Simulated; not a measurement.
**BBrClH2N: rigid scan of one bond length, by script**

Wanted for BBrClH2N: a rigid scan of one bond length. SMILES: NB(Cl)Br.

Program: an electronic-structure code through its Python package. Level of theory: r2SCAN0/def2-SVP. These are calculated values, not measurements.

## 1. Starting point

Bond lengths: N1–B2 1.535 Å, B2–Cl3 1.873 Å, B2–Br4 2.014 Å, N1–H5 0.986 Å, N1–H6 1.058 Å. Angles: N1–B2–Cl3 122.5°, N1–B2–Br4 116.0°, Cl3–B2–Br4 121.5°, B2–N1–H5 110.2°, B2–N1–H6 106.2°, H5–N1–H6 112.3°.

No structure file is read: the coordinates are typed or built in the script.

## 2. The code

run_scan.py reads:

```python
"""Potential curve of BBrClH2N along one bond."""

import dft as az
import numpy as np

geometry_ang = [
    ("N", (0.6466, 0.7221, 0.1824)),
    ("B", (-0.4445, -0.246, -0.2954)),
    ("Cl", (-2.2513, 0.2399, -0.3849)),
    ("Br", (0.1847, -2.0736, -0.8623)),
    ("H", (1.5298, 0.2839, 0.1494)),
    ("H", (0.3768, 1.0096, 1.1646)),
]
geometry = az.Crystal.molecule()
for symbol, xyz in geometry_ang:
    geometry = geometry.atom(symbol, xyz)

symbols = [site.symbol for site in geometry.cartesian_sites]
start = np.array([site.position_ang for site in geometry.cartesian_sites])
axis = (start[2] - start[1]) / np.linalg.norm(start[2] - start[1])
moving = [2]
lengths, energies = [1.648, 1.723, 1.798, 1.873, 1.948, 2.023, 2.098, 2.21], []
for length in lengths:
    xyz = start.copy()
    xyz[moving] += (length - np.linalg.norm(start[2] - start[1])) * axis
    point = az.Crystal.molecule()
    for symbol, place in zip(symbols, xyz):
        point = point.atom(symbol, place.tolist())
    setup = (
        point.calculation()
        .basis(gaussian="def2-SVP")
        .functional("r2scan0")
    )
    rep = setup.run(threads=1).report
    energies.append(rep["free_energy_ev"])
    print(f"r = {length:6.3f} A  E = {energies[-1]:.5f} eV  <S^2> = {abs(rep['mean_field']['state']['spin_squared']):.3f}")

# quartic fit about the minimum
fit = np.polynomial.Polynomial.fit(lengths, np.array(energies) - min(energies), 4).convert()
roots = [r.real for r in fit.deriv().roots() if abs(r.imag) < 1e-9 and fit.deriv(2)(r.real) > 0]
r_e = min(roots, key=lambda r: abs(r - lengths[int(np.argmin(energies))]))
print(f"minimum of the fit at {r_e:.4f} A, force constant {fit.deriv(2)(r_e):.2f} eV/A^2")
```

## 3. The calls as engine input

The package turns the script's settings into the engine's input (first run):

```yaml
crystal:
  periodic: [false, false, false]
  atoms:
    - { symbol: "N", position_ang: [0.6466, 0.7221, 0.1824] }
    - { symbol: B, position_ang: [-0.4445, -0.246, -0.2954] }
    - { symbol: Cl, position_ang: [-2.0341377769788695, 0.18149889076490625, -0.3741428498116055] }
    - { symbol: Br, position_ang: [0.1847, -2.0736, -0.8623] }
    - { symbol: H, position_ang: [1.5298, 0.2839, 0.1494] }
    - { symbol: H, position_ang: [0.3768, 1.0096, 1.1646] }
basis:
  gaussian:
    orbitals: def2-SVP
hamiltonian:
  xc: r2scan0
```

## 4. The run

Run with:

```bash
$ python run_scan.py
```

Standard output:

```text
r =  1.648 A  E = -84753.96221 eV  <S^2> = 0.000
r =  1.723 A  E = -84754.06299 eV  <S^2> = 0.000
r =  1.798 A  E = -84754.01060 eV  <S^2> = 0.000
r =  1.873 A  E = -84753.85340 eV  <S^2> = 0.000
r =  1.948 A  E = -84753.62615 eV  <S^2> = 0.000
r =  2.023 A  E = -84753.35383 eV  <S^2> = 0.000
r =  2.098 A  E = -84753.05436 eV  <S^2> = 0.000
r =  2.210 A  E = -84752.58352 eV  <S^2> = 0.000
minimum of the fit at 1.7314 A, force constant 25.64 eV/A^2
```

Wall time 42 s (1 thread of Arm Neoverse V2, shared host); peak memory 0.26 GiB.

## 5. Inputs of later runs

The engine's inputs for some of the other runs:

Run 5, against run 1:

```diff
@@ -6 +6 @@
-    - { symbol: Cl, position_ang: [-2.0341377769788695, 0.18149889076490625, -0.3741428498116055] }
+    - { symbol: Cl, position_ang: [-2.3235135858949256, 0.2593202907827897, -0.3884771064520677] }
```

Run 6, against run 1:

```diff
@@ -6 +6 @@
-    - { symbol: Cl, position_ang: [-2.0341377769788695, 0.18149889076490625, -0.3741428498116055] }
+    - { symbol: Cl, position_ang: [-2.39585753812394, 0.2787756407872606, -0.39206067061218325] }
```

Run 7, against run 1:

```diff
@@ -6 +6 @@
-    - { symbol: Cl, position_ang: [-2.0341377769788695, 0.18149889076490625, -0.3741428498116055] }
+    - { symbol: Cl, position_ang: [-2.468201490352954, 0.2982309907917313, -0.39564423477229876] }
```

## 6. The engine's runs

From the records of these 8 runs:

```tsv
run	distance (Å)	energy from run 2 (eV)	SCF cycles	CPU time (s)
1	1.65	0.1008	17	4.9
2	1.72	0.0000	17	4.8
3	1.80	0.0524	17	4.9
4	1.87	0.2096	17	5.2
5	1.95	0.4368	17	5.6
6	2.02	0.7092	18	5.5
7	2.10	1.0086	17	5.1
8	2.21	1.4795	17	5.1
```

## 7. What came out

```
                        quantity     value
bond length at the fit's minimum  1.7314 Å
                   runs compared         8
                 range of energy  1.479 eV
      lowest point, distance (Å)      1.72
```

The lowest point, at 1.72, lies inside the range. The ends stand 0.101 and 1.48 eV above it. Total energies depend on the basis set; only differences at equal settings carry meaning. The rest of the molecule is held rigid at a force-field or estimated start geometry, and the basis set is modest; single-reference methods fail as a bond breaks.
